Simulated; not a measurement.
# GeW2: a trial structure relaxed

The task: take a trial cell of GeW2 to zero force and stress.

Method: DFT PBE, scalar-relativistic, plane waves, PAW.

### 1 Starting point

The structure is cubic, space group Fd-3m (No. 227). Conventional cell: a = 7.725 Å, b = 7.725 Å, c = 7.725 Å, α = 90.00°, β = 90.00°, γ = 90.00°. Around Ge (site symmetry -43m) lie 12 W at 3.20 Å and 4 Ge at 3.35 Å. W (site symmetry -3m) is surrounded by 6 W at 2.73 Å and 6 Ge at 3.20 Å.

Structure file:

```
Ge W
1.0
     0.00000    3.86258    3.86258
     3.86258    0.00000    3.86258
     3.86258    3.86258    0.00000
Ge W
2 4
Cartesian
  3.8626 3.8626 3.8626
  5.7939 5.7939 5.7939
  0.9656 0.9656 0.9656
  0.9656 2.8969 2.8969
  2.8969 2.8969 0.9656
  2.8969 0.9656 2.8969
```

Recipe of the guess: species swapped into a database cell of HfV2 (Fd-3m, No. 227), with Ge on the Hf sites and W on the V sites. The dimensions are guesses.

### 2 A first look at the guess

The input, input.yaml:

```yaml
crystal:
  lattice:
    - [0.0, 3.86257893, 3.86257893]
    - [3.86257893, 0.0, 3.86257893]
    - [3.86257893, 3.86257893, 0.0]
  atoms:
    - { symbol: Ge, position: [0.5, 0.5, 0.5] }
    - { symbol: Ge, position: [0.75, 0.75, 0.75] }
    - { symbol: W, position: [0.125, 0.125, 0.125] }
    - { symbol: W, position: [0.625, 0.125, 0.125] }
    - { symbol: W, position: [0.125, 0.125, 0.625] }
    - { symbol: W, position: [0.125, 0.625, 0.125] }
basis:
  ecutwfc: 420
kpoints:
  mp_grid: { grid: [4, 4, 4] }
hamiltonian:
  xc: pbe
scf:
  occupations: { method: gaussian, width: 0.1 }
  lower_state_search: "off"
output:
  forces: true
  stress: true
  eigenvalues: true
```

The run is started by

```console
$ dft run input.yaml --threads 1 --pin off --max-ram 2560MiB --backend cpu --events-out ev --progress --plain --runs-dir out
```

The program printed, shortened:

```text
[...]
SCF converged after 7 iterations
Free energy (F): -50124.261872 eV
[...]
E sigma→0 (E₀):  -50124.237051 eV
Entropy (-TS):   -0.049642 eV (-8.274 meV/atom)
Fermi energy:    15.399982 eV
[...]
--- Forces (eV/Å), atoms counted from 1 ---
  atom   1  Ge    -0.00000000     0.00000000     0.00000000
  atom   2  Ge     0.00000000    -0.00000000    -0.00000000
  atom   3  W      0.00000000    -0.00000000     0.00000000
  atom   4  W      0.00000000    -0.00000000     0.00000000
  atom   5  W      0.00000000    -0.00000000     0.00000000
  atom   6  W      0.00000000     0.00000000     0.00000000
[...]
--- Stress (GPa, compression-positive) ---
      -13.432901       0.000000       0.000000
        0.000000     -13.432901       0.000000
       -0.000000      -0.000000     -13.432901
  P = ⅓ Tr σ = -13.4329 GPa (-134.329 kbar)
--- Band table (eV; the first three rows and the last of 8) ---
[...]
```

Wall time 6 s (1 thread of Intel Xeon at 2.50GHz (Skylake/Cascade Lake), shared host); peak memory 0.41 GiB.

Read-out: pressure -13.4 GPa, largest force 0.00 eV/Å, gap on this mesh none (metal). A cheap, loose relaxation comes first.

### 3 Coarse relaxation

input.yaml: that of step 2 with these lines changed.

```diff
@@ -25 +25,6 @@
   eigenvalues: true
+relax:
+  adjacent_minimum: "off"
+  f_tol: 0.04
+  max_steps: 70
+  cell: { stress_tol: 0.4 }
```

The run is started by

```console
$ dft run input.yaml --threads 1 --pin off --max-ram 2560MiB --backend cpu --events-out ev --progress --plain --runs-dir out
```

The program printed:

```text
Warning: RAYON_NUM_THREADS=1 ignored (pool sized by the plan → 1); use --threads N
Engine: dft, x86_64-unknown-linux-gnu
Pseudopotentials: kind: paw
Pseudopotential: Ge, paw, valence charge 14, recommended cutoff 420 eV (normal), Ge.paw
Pseudopotential: W, paw, valence charge 14, recommended cutoff 420 eV (normal), W.paw
Functional definition: PBE
  parameter kappa = 0.804
  parameter beta = 0.06672455060314922
  exchange = pbe_x(kappa = kappa, mu = beta*pi^2/3)
  correlation = pbe_c(beta = beta)
Crystal: 6 atoms, lattice volume = 115.256 Å³
Basis set: ecut = 420 eV, 2229 PW (Γ), exchange–correlation on 80×80×80 points (8 copies of the dense FFT grid, shifted against one another)
Bands: 51, of which v1, the nominal top of the filled ones, is band 42 counted from 1 (41 counted from 0)
Symmetry: 48 space group operations
Space group: Fd-3m (ITA 227), of the structure as read, at distance tolerance 4.9e-5 Å
k-points: 8 of 64
Non-local potential: Ge, projectors of the file, l = 0: 2, l = 1: 2, l = 2: 3, l = 3: 1
Non-local potential: W, projectors of the file, l = 0: 3, l = 1: 2, l = 2: 2, l = 3: 1
PAW form: soft (Blöchl's): semilocal exchange-correlation on the pseudo side does not see the compensation charge
PAW one-centre angular grid: Ge, 590 points (default); XC on 64 Gauss nodes
PAW one-centre angular grid: W, 590 points (default); XC on 64 Gauss nodes
Initial density: superposition of atomic densities (neutral atoms: chi_scale 0, normalization atom), corrected by the library's trained network
Initial wavefunctions: pseudopotential atomic-orbital guess
Functional: x = pbe(κ = 0.804, μ = 0.2195149727645171), c = pbe(β = 0.06672455060314922)
SCF iter   1: F=—  HF=-50124.266834 eV  |F-HF|=—  |Δ(HF+E_count)|=         —  Δρ=3.95e-3  dr2=2.91e-2  ethr=1.77e-3  ⟨swp⟩=5.2  Hψ=1516  notcnv=0
preconditioner: auto → Kerker (q_TF=auto, 2.588 Å⁻¹)  [metal: Δε(μ)=0.053 eV  Ē_g=13.233 eV  σ=0.100 eV  W_gap=0.29  n_scr=26 (ndim 8)  ℏωp=24.9 eV  f_vac=0.000  D(μ)=9.41/eV (n_scr^D=112)]
SCF iter   2: F=—  HF=-50124.263448 eV  |F-HF|=—  |Δ(HF+E_count)|=   3.39e-3  Δρ=2.27e-3  dr2=1.00e-2  ethr=3.46e-5  ⟨swp⟩=1.0  Hψ=472  notcnv=0
SCF iter   3: F=—  HF=-50124.261939 eV  |F-HF|=—  |Δ(HF+E_count)|=   1.51e-3  Δρ=3.77e-4  dr2=1.80e-4  ethr=1.19e-5  ⟨swp⟩=2.0  Hψ=492  notcnv=0
SCF iter   4: F=—  HF=-50124.261914 eV  |F-HF|=—  |Δ(HF+E_count)|=   2.47e-5  Δρ=1.57e-4  dr2=2.99e-5  ethr=2.15e-7  ⟨swp⟩=2.0  Hψ=581  notcnv=0
SCF iter   5: F=—  HF=-50124.261872 eV  |F-HF|=—  |Δ(HF+E_count)|=   4.26e-5  Δρ=4.66e-5  dr2=3.14e-6  ethr=3.56e-8  ⟨swp⟩=2.2  Hψ=639  notcnv=0
SCF iter   6: F=—  HF=-50124.261872 eV  |F-HF|=—  |Δ(HF+E_count)|=   9.32e-8  Δρ=1.66e-5  dr2=2.60e-7  ethr=3.73e-9  ⟨swp⟩=2.0  Hψ=469  notcnv=0
SCF iter   7: F=-50124.261872 eV  HF=-50124.261872 eV  |F-HF|=2.18e-9  |Δ(HF+E_count)|=   4.24e-8  Δρ=3.09e-6  dr2=8.78e-9  ethr=1.19e-10  ⟨swp⟩=9.4  Hψ=1523  notcnv=0
SCF 1 converged in 7 iterations: F = -50124.261872 eV  dr2 = 8.78e-9
relax step   1: F+E_penalty+E_count = -50124.26187190 eV  Δ(F+E_penalty+E_count) = +0.000e0 eV  max|allowed force component| = 2.776e-17 eV/Å  Δτ_max = 0.0000 Å  P = -13.433 GPa  Ω = 115.256 Å³  (7 SCF iters, dr2 threshold 1.00e-7 eV, accepted)
Crystal: 6 atoms, lattice volume = 99.208 Å³
Basis set: ecut = 420 eV, 1917 PW (Γ), exchange–correlation on 80×80×80 points (8 copies of the dense FFT grid, shifted against one another)
Initial density: handed on by an earlier stage of this run
Initial wavefunctions: those handed on with the density
iter 1 solved again at ethr=3.24e-4 eV; its pass at ethr=3.10e-3 eV (dr2=2.72e-1 eV) is discarded
SCF iter   1: F=—  HF=-50124.595873 eV  |F-HF|=—  |Δ(HF+E_count)|=         —  Δρ=1.03e-2  dr2=2.71e-1  ethr=3.24e-4  ⟨swp⟩=1.0  Hψ=1963  notcnv=0
preconditioner: auto → Resta (q_TF=auto, 2.654 Å⁻¹)  ε∞=4.8  [insulator: Δε(μ)=0.374 eV  Ē_g=13.819 eV  σ=0.100 eV  W_gap=0.92  n_scr=26 (ndim 8)  ℏωp=26.9 eV  f_vac=0.000  D(μ)=1.63/eV (n_scr^D=14)  ε∞_Penn≈4.8]
SCF iter   2: F=—  HF=-50124.541904 eV  |F-HF|=—  |Δ(HF+E_count)|=   5.40e-2  Δρ=5.28e-3  dr2=5.69e-2  ethr=3.23e-4  ⟨swp⟩=2.0  Hψ=491  notcnv=0
SCF iter   3: F=—  HF=-50124.528357 eV  |F-HF|=—  |Δ(HF+E_count)|=   1.35e-2  Δρ=7.56e-4  dr2=4.21e-4  ethr=6.78e-5  ⟨swp⟩=2.0  Hψ=545  notcnv=0
SCF iter   4: F=—  HF=-50124.528196 eV  |F-HF|=—  |Δ(HF+E_count)|=   1.61e-4  Δρ=3.84e-4  dr2=9.71e-5  ethr=5.01e-7  ⟨swp⟩=2.0  Hψ=693  notcnv=0
SCF iter   5: F=—  HF=-50124.528178 eV  |F-HF|=—  |Δ(HF+E_count)|=   1.77e-5  Δρ=1.15e-4  dr2=8.75e-6  ethr=1.16e-7  ⟨swp⟩=2.0  Hψ=585  notcnv=0
SCF iter   6: F=-50124.528178 eV  HF=-50124.528178 eV  |F-HF|=7.67e-8  |Δ(HF+E_count)|=   9.01e-8  Δρ=1.60e-5  dr2=2.09e-7  ethr=7.14e-10  ⟨swp⟩=7.4  Hψ=1803  notcnv=0
SCF 2 converged in 6 iterations: F = -50124.528178 eV  dr2 = 2.09e-7
relax step   2: F+E_penalty+E_count = -50124.52817822 eV  Δ(F+E_penalty+E_count) = -2.663e-1 eV  max|allowed force component| = 1.141e-16 eV/Å  Δτ_max = 0.0000 Å  P = +12.374 GPa  Ω = 99.208 Å³  energy of the carried Pulay correction = +4.623e-3 eV  (6 SCF iters, dr2 threshold 6.00e-7 eV, accepted)
Crystal: 6 atoms, lattice volume = 106.305 Å³
Basis set: ecut = 420 eV, 2085 PW (Γ), exchange–correlation on 80×80×80 points (8 copies of the dense FFT grid, shifted against one another)
iter 1 solved again at ethr=8.23e-5 eV; its pass at ethr=3.10e-3 eV (dr2=6.91e-2 eV) is discarded
SCF iter   1: F=—  HF=-50124.747392 eV  |F-HF|=—  |Δ(HF+E_count)|=         —  Δρ=4.71e-3  dr2=6.86e-2  ethr=8.23e-5  ⟨swp⟩=1.0  Hψ=1926  notcnv=0
preconditioner: auto → Resta (q_TF=auto, 2.623 Å⁻¹)  ε∞=4.6  [insulator: Δε(μ)=0.191 eV  Ē_g=13.719 eV  σ=0.100 eV  W_gap=0.81  n_scr=26 (ndim 8)  ℏωp=26.0 eV  f_vac=0.000  D(μ)=3.16/eV (n_scr^D=14)  ε∞_Penn≈4.6]
SCF iter   2: F=—  HF=-50124.734294 eV  |F-HF|=—  |Δ(HF+E_count)|=   1.31e-2  Δρ=2.28e-3  dr2=1.32e-2  ethr=8.17e-5  ⟨swp⟩=2.0  Hψ=467  notcnv=0
SCF iter   3: F=—  HF=-50124.731117 eV  |F-HF|=—  |Δ(HF+E_count)|=   3.18e-3  Δρ=3.63e-4  dr2=1.32e-4  ethr=1.57e-5  ⟨swp⟩=2.0  Hψ=520  notcnv=0
SCF iter   4: F=—  HF=-50124.731093 eV  |F-HF|=—  |Δ(HF+E_count)|=   2.42e-5  Δρ=1.67e-4  dr2=2.30e-5  ethr=1.57e-7  ⟨swp⟩=2.0  Hψ=662  notcnv=0
SCF iter   5: F=—  HF=-50124.731079 eV  |F-HF|=—  |Δ(HF+E_count)|=   1.44e-5  Δρ=4.59e-5  dr2=1.67e-6  ethr=2.74e-8  ⟨swp⟩=2.0  Hψ=600  notcnv=0
SCF iter   6: F=-50124.731079 eV  HF=-50124.731079 eV  |F-HF|=1.55e-8  |Δ(HF+E_count)|=   8.73e-8  Δρ=6.26e-6  dr2=5.21e-8  ethr=7.14e-10  ⟨swp⟩=5.6  Hψ=1531  notcnv=0
SCF 3 converged in 6 iterations: F = -50124.731079 eV  dr2 = 5.21e-8
relax step   3: F+E_penalty+E_count = -50124.73107870 eV  Δ(F+E_penalty+E_count) = -2.029e-1 eV  max|allowed force component| = 1.419e-16 eV/Å  Δτ_max = 0.0000 Å  P = -2.184 GPa  Ω = 106.305 Å³  energy of the carried Pulay correction = +2.496e-3 eV  (6 SCF iters, dr2 threshold 6.00e-7 eV, accepted)
Crystal: 6 atoms, lattice volume = 105.176 Å³
iter 1 solved again at ethr=1.77e-6 eV; its pass at ethr=3.10e-3 eV (dr2=1.49e-3 eV) is discarded
SCF iter   1: F=—  HF=-50124.740381 eV  |F-HF|=—  |Δ(HF+E_count)|=         —  Δρ=7.22e-4  dr2=1.50e-3  ethr=1.77e-6  ⟨swp⟩=2.0  Hψ=1645  notcnv=0
preconditioner: auto → Resta (q_TF=auto, 2.628 Å⁻¹)  ε∞=4.6  [insulator: Δε(μ)=0.240 eV  Ē_g=13.695 eV  σ=0.100 eV  W_gap=0.89  n_scr=26 (ndim 8)  ℏωp=26.1 eV  f_vac=0.000  D(μ)=2.06/eV (n_scr^D=14)  ε∞_Penn≈4.6]
SCF iter   2: F=—  HF=-50124.740089 eV  |F-HF|=—  |Δ(HF+E_count)|=   2.92e-4  Δρ=3.58e-4  dr2=2.90e-4  ethr=1.77e-6  ⟨swp⟩=2.0  Hψ=485  notcnv=0
SCF iter   3: F=—  HF=-50124.740021 eV  |F-HF|=—  |Δ(HF+E_count)|=   6.74e-5  Δρ=5.69e-5  dr2=2.94e-6  ethr=3.45e-7  ⟨swp⟩=2.0  Hψ=520  notcnv=0
iter 4 did not close the SCF: its close was put off for the readings that it lacked (scf_convergence_deferred on its scf_iter line)
SCF iter   4: F=-50124.740020 eV  HF=-50124.740020 eV  |F-HF|=7.28e-7  |Δ(HF+E_count)|=   9.03e-7  Δρ=2.79e-5  dr2=5.85e-7  ethr=3.50e-9  ⟨swp⟩=2.0  Hψ=626  notcnv=0
iter 5 did not close the SCF: its close was put off for the readings that it lacked (scf_convergence_deferred on its scf_iter line)
SCF iter   5: F=-50124.740020 eV  HF=-50124.740020 eV  |F-HF|=1.01e-8  |Δ(HF+E_count)|=   2.65e-7  Δρ=6.96e-6  dr2=3.84e-8  ethr=6.96e-10  ⟨swp⟩=2.0  Hψ=596  notcnv=0
SCF iter   6: F=-50124.740020 eV  HF=-50124.740020 eV  |F-HF|=2.18e-11  |Δ(HF+E_count)|=  8.00e-10  Δρ=8.88e-7  dr2=8.25e-10  ethr=4.57e-11  ⟨swp⟩=1.5  Hψ=1056  notcnv=0
SCF 4 converged in 6 iterations: F = -50124.740020 eV  dr2 = 8.25e-10
relax step   4: F+E_penalty+E_count = -50124.74001999 eV  Δ(F+E_penalty+E_count) = -8.941e-3 eV  max|allowed force component| = 8.635e-17 eV/Å  Δτ_max = 0.0000 Å  P = -0.238 GPa  Ω = 105.176 Å³  energy of the carried Pulay correction = +2.825e-3 eV  (6 SCF iters, dr2 threshold 6.00e-7 eV, accepted)
Basis set: ecut = 420 eV, 2085 PW (Γ), exchange–correlation on 72×72×72 points (8 copies of the dense FFT grid, shifted against one another)
Initial wavefunctions: pseudopotential atomic-orbital guess (no wavefunctions were taken with the density)
iter 1 solved again at ethr=1.01e-8 eV; its pass at ethr=3.10e-3 eV (dr2=8.48e-6 eV) is discarded
SCF iter   1: F=—  HF=-50124.736983 eV  |F-HF|=—  |Δ(HF+E_count)|=         —  Δρ=1.89e-4  dr2=5.40e-6  ethr=1.01e-8  ⟨swp⟩=3.9  Hψ=2725  notcnv=0
preconditioner: auto → Resta (q_TF=auto, 2.628 Å⁻¹)  ε∞=4.6  [insulator: Δε(μ)=0.236 eV  Ē_g=13.705 eV  σ=0.100 eV  W_gap=0.88  n_scr=26 (ndim 8)  ℏωp=26.1 eV  f_vac=0.000  D(μ)=2.11/eV (n_scr^D=14)  ε∞_Penn≈4.6]
SCF iter   2: F=—  HF=-50124.736975 eV  |F-HF|=—  |Δ(HF+E_count)|=   7.90e-6  Δρ=1.04e-4  dr2=2.00e-6  ethr=6.43e-9  ⟨swp⟩=2.0  Hψ=491  notcnv=0
SCF iter   3: F=—  HF=-50124.736975 eV  |F-HF|=—  |Δ(HF+E_count)|=   5.81e-7  Δρ=2.58e-5  dr2=1.07e-7  ethr=2.38e-9  ⟨swp⟩=3.0  Hψ=772  notcnv=0
SCF iter   4: F=—  HF=-50124.736975 eV  |F-HF|=—  |Δ(HF+E_count)|=   8.08e-9  Δρ=3.37e-6  dr2=4.64e-9  ethr=1.28e-10  ⟨swp⟩=2.5  Hψ=679  notcnv=0
iter 5 did not close the SCF: its close was put off for the readings that it lacked (scf_convergence_deferred on its scf_iter line)
SCF iter   5: F=-50124.736975 eV  HF=-50124.736975 eV  |F-HF|=0.00e0  |Δ(HF+E_count)|=  5.82e-10  Δρ=4.28e-7  dr2=1.20e-10  ethr=5.53e-12  ⟨swp⟩=2.0  Hψ=501  notcnv=0
SCF iter   6: F=-50124.736975 eV  HF=-50124.736975 eV  |F-HF|=1.46e-11  |Δ(HF+E_count)|=  3.64e-11  Δρ=7.55e-8  dr2=2.83e-12  ethr=1.00e-12  ⟨swp⟩=4.5  Hψ=1018  notcnv=0
SCF 5 converged in 6 iterations: F = -50124.736975 eV  dr2 = 2.83e-12
relax step   5: F+E_penalty+E_count = -50124.73697539 eV  Δ(F+E_penalty+E_count) = +3.045e-3 eV  max|allowed force component| = 6.476e-17 eV/Å  Δτ_max = 0.0000 Å  P = -0.234 GPa  Ω = 105.176 Å³  stress off target by 2.34e-1 GPa  SCF on the basis re-selected at this cell (its energy is not comparable with the rows above)  (6 SCF iters)
basis re-selected at this cell: Δ(F+E_penalty+E_count) = +3.045e-3 eV, ΔP = +0.004 GPa vs the last step (what re-selecting the basis moved, of the pressure what is left beyond the Pulay correction that the steps carried, after the strain that the cell walked since its last selection, with what the two solves' SCF thresholds leave and, on support functions, any second-order correction that the steps lacked; it is no measure of the basis error at this ecutwfc). The dense FFT grid was sized anew with the basis: this SCF ran on 36×36×36 points, the steps before it on 40×40×40, so part of this shift can come from that change (see relax.cell in the input reference). This SCF's stress stands 2.34e-1 GPa from its target on what of the cell is left free (relax.cell.stress_tol is 4.00e-1 GPa) and its largest allowed force component is 6.48e-17 eV/Å (relax.f_tol is 4.00e-2 eV/Å): within both
SCF converged after 6 iterations
Free energy (F): -50124.736975 eV
Harris-Foulkes:  -50124.736975 eV  (|F-HF|=1.46e-11)
Internal energy: -50124.726442 eV  (E = F + TS)
E sigma→0 (E₀):  -50124.731709 eV
Entropy (-TS):   -0.010534 eV (-1.756 meV/atom)
Fermi energy:    17.312993 eV
--- Per-component energies (eV) ---
  E_band       = -650.859380
  E_kinetic    = 2021.210893
  E_local      = -7032.651880  (includes V_loc(G=0)·N_el)
  E_nonlocal   = 843.308228
  E_hartree    = 2861.121502
  E_xc         = -1215.515277
  E_vxc        = -1080.158911  (∫ρ·V_xc dr)
  E_paw        = -38290.190422  (= ΣΔE_a)
  E_vpaw       = -1124.811030  (= ΣTr[D̂ρ^β])
  E_aug_tail   = 0.000434  (compensation charges beyond the density's cutoff)
  E_ewald      = -9312.009920
  E_smearing   = -0.010534  (= −TS)
  E_closure    = 0.000000  (closes the sum)
  Σ components = -50124.736975   (vs F -50124.736975, Δ=0.00e0)
--- Forces (eV/Å), atoms counted from 1 ---
  atom   1  Ge    -0.00000000    -0.00000000    -0.00000000
  atom   2  Ge     0.00000000    -0.00000000     0.00000000
  atom   3  W     -0.00000000     0.00000000    -0.00000000
  atom   4  W     -0.00000000     0.00000000     0.00000000
  atom   5  W     -0.00000000     0.00000000     0.00000000
  atom   6  W     -0.00000000     0.00000000     0.00000000
  max |Σ_I F_I| component: 5.55e-17 eV/Å
--- Stress (GPa, compression-positive) ---
       -0.233970       0.000000       0.000000
        0.000000      -0.233970       0.000000
        0.000000       0.000000      -0.233970
  P = ⅓ Tr σ = -0.2340 GPa (-2.340 kbar)
--- Band table (eV; the first three rows and the last of 8) ---
  k-point 0: bands = ["-56.4513", "-56.2710", "-56.2710", "-56.2710", "-21.8406", "-21.1223", "-21.1223", "-21.1223", "-20.9032", "-20.9032", "-20.2503", "-20.2503", "-20.2503", "-19.9071", "-19.9071", "-19.9071", "-7.3031", "-7.3031", "-7.3031", "-7.2996", "-7.2996", "-7.2828", "-7.2828", "-7.2789", "-7.2789", "-7.2789", "6.1463", "10.2198", "11.2509", "12.2929", "12.2929", "12.2929", "12.9530", "12.9530", "12.9530", "14.6042", "14.6042", "16.3914", "16.3914", "16.3914", "18.2400", "19.6414", "19.6414", "19.6414", "19.6742", "19.6742", "19.6742", "20.0525", "20.0525", "20.9328", "20.9328"]
  k-point 1: bands = ["-56.4327", "-56.2902", "-56.2710", "-56.2710", "-21.6900", "-21.0617", "-21.0602", "-21.0602", "-20.8519", "-20.8519", "-20.3493", "-20.3493", "-20.2502", "-20.1598", "-19.9348", "-19.9348", "-7.3046", "-7.3046", "-7.3016", "-7.2978", "-7.2978", "-7.2848", "-7.2848", "-7.2809", "-7.2776", "-7.2776", "6.6864", "9.8540", "10.6772", "12.7190", "12.7465", "12.7465", "13.2887", "13.2887", "14.2210", "14.7686", "14.7686", "15.3170", "16.1715", "16.1715", "18.0613", "18.0613", "18.3361", "19.2843", "19.5469", "19.7234", "19.7234", "19.8423", "19.8423", "20.3355", "20.5562"]
  k-point 2: bands = ["-56.4067", "-56.3166", "-56.2710", "-56.2710", "-21.5317", "-21.0183", "-21.0183", "-20.7917", "-20.6549", "-20.6549", "-20.6292", "-20.5815", "-20.5815", "-20.2501", "-19.9545", "-19.9545", "-7.3046", "-7.3046", "-7.3014", "-7.2975", "-7.2975", "-7.2860", "-7.2860", "-7.2815", "-7.2771", "-7.2771", "7.7123", "8.6525", "10.7349", "12.9505", "13.5188", "13.5188", "13.6086", "13.6086", "14.6260", "14.6260", "15.3728", "15.8431", "16.5410", "16.5410", "16.6229", "16.6229", "17.0560", "18.4761", "19.4153", "19.4271", "19.5597", "19.5597", "19.5970", "19.5970", "19.8880"]
  k-point 7: bands = ["-56.3618", "-56.3618", "-56.2710", "-56.2710", "-21.1647", "-21.1647", "-20.9151", "-20.9151", "-20.6574", "-20.6574", "-20.6445", "-20.6445", "-20.3834", "-20.3834", "-20.0681", "-20.0681", "-7.3078", "-7.3078", "-7.2941", "-7.2941", "-7.2921", "-7.2921", "-7.2888", "-7.2888", "-7.2744", "-7.2744", "8.4613", "8.4613", "11.5524", "11.5524", "13.8523", "13.8523", "13.9644", "13.9644", "14.6123", "14.6123", "15.1980", "15.1980", "16.0805", "16.0805", "17.1693", "17.1693", "17.8456", "17.8456", "18.3186", "18.3186", "18.7452", "18.7452", "20.6378", "20.6378", "21.2767"]
--- Relaxed structure (4 steps of the walk, 4 accepted, 1 SCFs on fresh bases) ---
  F+E_penalty+E_count = -50124.73697539 eV   max|allowed force component| = 6.476e-17 eV/Å   (the final SCF, on the basis selected at the relaxed cell)
  cell:  # Å, volume = 105.1763 Å³
    - [-6.369215041119482e-35, 3.7465303720035603, 3.7465303720035603]
    - [3.7465303720035603, -6.369215041119487e-34, 3.7465303720035603]
    - [3.7465303720035603, 3.7465303720035603, -2.929838918914964e-34]
  atoms:
    - { symbol: Ge, position: [0.5000000000000001, 0.5000000000000001, 0.5000000000000001] }
    - { symbol: Ge, position: [0.7500000000000001, 0.7500000000000001, 0.7500000000000001] }
    - { symbol: W, position: [0.12500000000000003, 0.12500000000000003, 0.12500000000000003] }
    - { symbol: W, position: [0.625, 0.12500000000000006, 0.12500000000000006] }
    - { symbol: W, position: [0.12500000000000003, 0.12500000000000003, 0.6250000000000001] }
    - { symbol: W, position: [0.12500000000000006, 0.625, 0.12500000000000006] }
```

Run time: 34 s. Hardware: 1 thread of Intel Xeon at 2.50GHz (Skylake/Cascade Lake), shared host; peak memory 0.43 GiB.

The steps of the relaxation:

| step | E - E(step 1) (eV/cell) | largest force component (eV/Å) | pressure (GPa) | volume (Å³) |
| --- | --- | --- | --- | --- |
| 1 | 0.0000 | 0.0000 | -13.43 | 115.26 |
| 2 | -0.2663 | 0.0000 | 12.37 | 99.21 |
| 3 | -0.4692 | 0.0000 | -2.18 | 106.30 |
| 4 | -0.4781 | 0.0000 | -0.24 | 105.18 |
| 5 | -0.4751 | 0.0000 | -0.23 | 105.18 |

Step 1 is the start. Step 5 repeats the geometry before it on a plane-wave basis chosen anew for that cell, so its energy need not be comparable with the rows above.

Lengths and angles in the start's conventional setting:

|  | before | after | change |
| --- | --- | --- | --- |
| a (Å) | 7.725 | 7.493 | -3.0 % |
| b (Å) | 7.725 | 7.493 | -3.0 % |
| c (Å) | 7.725 | 7.493 | -3.0 % |
| volume (Å³/atom) | 19.21 | 17.53 | -8.7 % |
| shortest distance (Å) | 2.731 | 2.649 | -3.0 % |
| space group (0.01 Å) | Fd-3m | Fd-3m | same |

Forces and stress were held to the start's 48 operations: a distortion of lower symmetry was not tested.

(Continued in part 2 of 2.)
